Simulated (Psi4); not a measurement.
# CuF (fluorocopper) at B2PLYP/def2-TZVPP (density fitting for correlation)

What is the energy change on altering one bond length of CuF (fluorocopper) at B2PLYP/def2-TZVPP (density fitting for correlation)? Input form: a Python script.

The results are computed with Psi4 1.11.

3 further runs of the same task are left out: 3 set aside as unsound or not needed.

## 1. The system as given

The species is CuF (2 atoms), meant as a singlet with charge 0. SMILES: `[F][Cu]`. The coordinates come from a PBE0-D4/def2-TZVP relaxation.

Bond lengths: F1–Cu2 1.765 Å.

## 2. The energy at B2PLYP/def2-TZVPP (density fitting for correlation)

Input file run.py:

```python
import psi4

psi4.set_memory('2200 MB')
psi4.set_num_threads(1)
psi4.core.set_output_file('run.log', False)

m = psi4.geometry("""
F
Cu 1 1.764692
units angstrom
symmetry c1
no_reorient
no_com
""")

options = {'basis': 'def2-TZVPP', 'reference': 'rks', 'puream': True, 'e_convergence': 1e-09, 'd_convergence': 1e-08, 'scf_type': 'pk', 'dft_radial_points': 99, 'dft_spherical_points': 590, 'num_frozen_docc': 6}
psi4.set_options(options)

energy_value, wavefunction = psi4.energy("b2plyp", return_wfn=True)
print('E =', round(energy_value, 9))
```

Command:

```console
python run.py
```

run.log:

```text
[...]
  Running in c1 symmetry.
[...]
  Nuclear repulsion =   78.265925150037503
[...]
  Multiplicity = 1
[...]
  Nalpha       = 19
  Nbeta        = 19
[...]
    Number of basis functions: 95
[...]
   @RKS iter   1: -1737.28269749983656   -5.63474e-01   4.20415e-02 DIIS/ADIIS
[...]
   @RKS iter  13: -1739.83266995090685   -9.09495e-12   7.39751e-09 DIIS
[...]
    Orbital Energies [Eh]
    ---------------------
    Doubly Occupied:
       1A   -325.454920     2A    -39.664544     3A    -34.701020
       4A    -34.701020     5A    -34.698253     6A    -25.223291
       7A     -4.617983     8A     -3.037852     9A     -3.035958
      10A     -3.035958    11A     -1.191857    12A     -0.454273
      13A     -0.430411    14A     -0.430411    15A     -0.393519
      16A     -0.393519    17A     -0.354137    18A     -0.354137
      19A     -0.333885
[...]
  @RKS Final Energy: -1739.83266995090685
   => Energetics <=
    Nuclear Repulsion Energy =             78.2659251500375035
    One-Electron Energy =               -2584.9470183923081095
    Two-Electron Energy =                 803.9017420664439442
    DFT Exchange-Correlation Energy =     -37.0533187750805766
    Empirical Dispersion Energy =           0.0000000000000000
    VV10 Nonlocal Energy =                  0.0000000000000000
    Total Energy =                      -1739.8326699509068476
[...]
 Multipole Moments:
 ------------------------------------------------------------------------------------
     Multipole            Electronic (a.u.)      Nuclear  (a.u.)        Total (a.u.)
 ------------------------------------------------------------------------------------
 L = 1.  Multiply by 2.5417464519 to convert [e a0] to [Debye]
 Dipole X            :          0.0000000            0.0000000            0.0000000
 Dipole Y            :         -0.0000000            0.0000000           -0.0000000
 Dipole Z            :          2.8963504           -0.6273556            2.2689947
 Magnitude           :                                                    2.2689947
[...]
```

The script printed:

```text
E = -1740.185400968
```

Run time: 13 s. Hardware: 1 thread of Intel Xeon at 2.50GHz (Skylake/Cascade Lake), shared host; peak memory 0.64 GiB.

## 3. The distorted shape, same level

Input file run.py:

```python
import psi4

psi4.set_memory('2200 MB')
psi4.set_num_threads(1)
psi4.core.set_output_file('output.dat', False)

molecule = psi4.geometry("""
0 1
F      2.83834596    -1.01642510     1.42512562
Cu    -1.41920322     0.50822294    -0.71257793
units bohr
symmetry c1
""")

psi4.set_options({
    'basis': 'def2-TZVPP',
    'reference': 'rks',
    'puream': True,
    'e_convergence': 1e-09,
    'd_convergence': 1e-08,
    'scf_type': 'pk',
    'dft_radial_points': 99,
    'dft_spherical_points': 590,
    'num_frozen_docc': 6,
})

result = psi4.energy('b2plyp', molecule=molecule)
print(f'total energy {result:.8f} hartree = {result * 27.211386:.5f} eV')
```

Command:

```console
python run.py
```

output.dat:

```text
[...]
  Running in c1 symmetry.
[...]
  Nuclear repulsion =   52.178034400808798
[...]
  Multiplicity = 1
[...]
  Nalpha       = 19
  Nbeta        = 19
[...]
    Number of basis functions: 95
[...]
   @RKS iter   1: -1737.29486738311516   -1.01740e+00   4.15824e-02 ADIIS/DIIS
[...]
   @RKS iter  14: -1739.75796419516655   -7.04858e-12   7.45506e-09 DIIS
[...]
    Orbital Energies [Eh]
    ---------------------
    Doubly Occupied:
       1A   -325.504106     2A    -39.706352     3A    -34.743588
       4A    -34.743588     5A    -34.741795     6A    -25.153383
       7A     -4.660949     8A     -3.082149     9A     -3.082149
      10A     -3.079592    11A     -1.097912    12A     -0.441335
      13A     -0.441335    14A     -0.438774    15A     -0.438774
      16A     -0.437454    17A     -0.310437    18A     -0.310437
      19A     -0.303212
[...]
  @RKS Final Energy: -1739.75796419516655
   => Energetics <=
    Nuclear Repulsion Energy =             52.1780344008087980
    One-Electron Energy =               -2532.2162656609193618
    Two-Electron Energy =                 777.3111606919796941
    DFT Exchange-Correlation Energy =     -37.0308936270357165
    Empirical Dispersion Energy =           0.0000000000000000
    VV10 Nonlocal Energy =                  0.0000000000000000
    Total Energy =                      -1739.7579641951665508
[...]
 Multipole Moments:
 ------------------------------------------------------------------------------------
     Multipole            Electronic (a.u.)      Nuclear  (a.u.)        Total (a.u.)
 ------------------------------------------------------------------------------------
 L = 1.  Multiply by 2.5417464519 to convert [e a0] to [Debye]
 Dipole X            :          0.0000000           -0.0000000            0.0000000
 Dipole Y            :          0.0000000            0.0000000            0.0000000
 Dipole Z            :         -4.6571475            0.9410199           -3.7161276
 Magnitude           :                                                    3.7161276
[...]
```

On the terminal:

```text
total energy -1740.10621703 hartree = -47350.70195 eV
```

Run time: 13 s. Hardware: 1 thread of Intel Xeon at 2.50GHz (Skylake/Cascade Lake), shared host; peak memory 0.62 GiB.

## 4. Outcome

At B2PLYP/def2-TZVPP (density fitting for correlation), 6 core orbitals frozen:

| quantity | value |
| --- | --- |
| first shape: total energy | -1740.18540 Eh |
| first shape: HOMO energy (SCF part's orbitals) | -9.09 eV |
| first shape: LUMO energy (SCF part's orbitals) | -1.91 eV |
| first shape: HOMO–LUMO gap (SCF part's orbitals) | 7.17 eV |
| distorted shape: total energy | -1740.10622 Eh |
| distorted shape: HOMO energy (SCF part's orbitals) | -8.25 eV |
| distorted shape: LUMO energy (SCF part's orbitals) | -3.23 eV |
| distorted shape: HOMO–LUMO gap (SCF part's orbitals) | 5.02 eV |
| energy change with the F1–Cu2 bond stretched from 1.765 to 2.647 Å | 2.155 eV |

**Reading.** With the F1–Cu2 bond stretched from 1.765 to 2.647 Å the energy rises by 2.15 eV (50 kcal/mol). The first shape isn't relaxed at this level, so the change isn't measured from a minimum.
